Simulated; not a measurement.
I need a relaxed scan of one distance of H2S2Sn, SMILES [SH][Sn][SH]. Use the DFT code, driven from Python. Use (for the species named): B3LYP, def2-SVP basis, multiplicity 1, D4 dispersion.

```yaml
atoms:
  - { symbol: S, position_ang: [-1.7052, -0.2666, -0.8782] }
  - { symbol: Sn, position_ang: [-0.1717, 1.3628, 0.0032] }
  - { symbol: S, position_ang: [1.7093, 0.1787, 0.8691] }
  - { symbol: H, position_ang: [-1.7675, -0.8906, 0.3356] }
  - { symbol: H, position_ang: [1.9849, -0.4578, -0.3710] }
```

The script, `relaxed_scan.py`:
```python
'''One bond of H2S2Sn held at set lengths while the rest relaxes.'''

import dft as az
import numpy as np

GEOMETRY = '''
S    -1.70520   -0.26660   -0.87820
Sn   -0.17170    1.36280    0.00320
S     1.70930    0.17870    0.86910
H    -1.76750   -0.89060    0.33560
H     1.98490   -0.45780   -0.37100
'''


def main() -> None:
    h2s2sn = az.Crystal.molecule()
    for line in GEOMETRY.strip().splitlines():
        symbol, *xyz = line.split()
        h2s2sn = h2s2sn.atom(symbol, [float(v) for v in xyz])

    base = (
        h2s2sn.calculation()
        .basis(gaussian='def2-SVP')
        .functional('b3lyp', dispersion='d4')
        .scf(lower_state_search='light')
    )
    symbols = [site.symbol for site in h2s2sn.cartesian_sites]
    pairs = [(0, 1), (0, 3), (1, 2), (2, 4)]
    print('held (A)   E (eV)        ', '  '.join(f'{symbols[i]}{i}-{symbols[j]}{j}' for i, j in pairs))
    for length in [1.31, 1.42, 1.53, 1.71, 1.92]:
        data = base.relax(constraints=[az.DistanceConstraint((2, 4), at=length)], force_tolerance=0.02, max_steps=60).run().report
        xyz = np.array(data['positions_ang'])
        print(f'{length:6.2f} {data["free_energy_ev"]:14.5f}  ', '  '.join(f'{np.linalg.norm(xyz[i] - xyz[j]):.3f}' for i, j in pairs))


if __name__ == '__main__':
    main()
```

```console
$ python relaxed_scan.py
held (A)   E (eV)         S0-Sn1  S0-H3  Sn1-S2  S2-H4
DeckWarning: relax.constraints: the input's atoms, or those drawn, lie off the distances that are held; a relaxation that starts there is brought onto them ahead of its first SCF, by positions alone, [...]
  1.31   -27533.03836   2.487  1.353  2.486  1.310
  1.42   -27533.01275   2.486  1.353  2.487  1.420
  1.53   -27532.76557   2.485  1.353  2.487  1.530
  1.71   -27532.14587   2.482  1.353  2.483  1.710
  1.92   -27531.35677   2.477  1.353  2.472  1.920
```
(Warnings from the package without file and line, shortened, repeats left out.)

Reading the output:
- These settings explore the input space; basis and method may be short of convergence.
- The energies are electronic: no zero-point or thermal terms, and the basis set is short of its limit.
- def2 sets replace the cores of elements past krypton by effective core potentials.
- b3lyp holds the VWN-RPA fit, as in Gaussian; the form of ORCA and Turbomole is b3lyp5.
- Run time: 3.9 min on 1 thread of Intel(R) Xeon(R) Platinum 8259CL CPU @ 2.50GHz (Skylake/Cascade Lake), with other jobs on the host, peak memory 0.24 GiB.
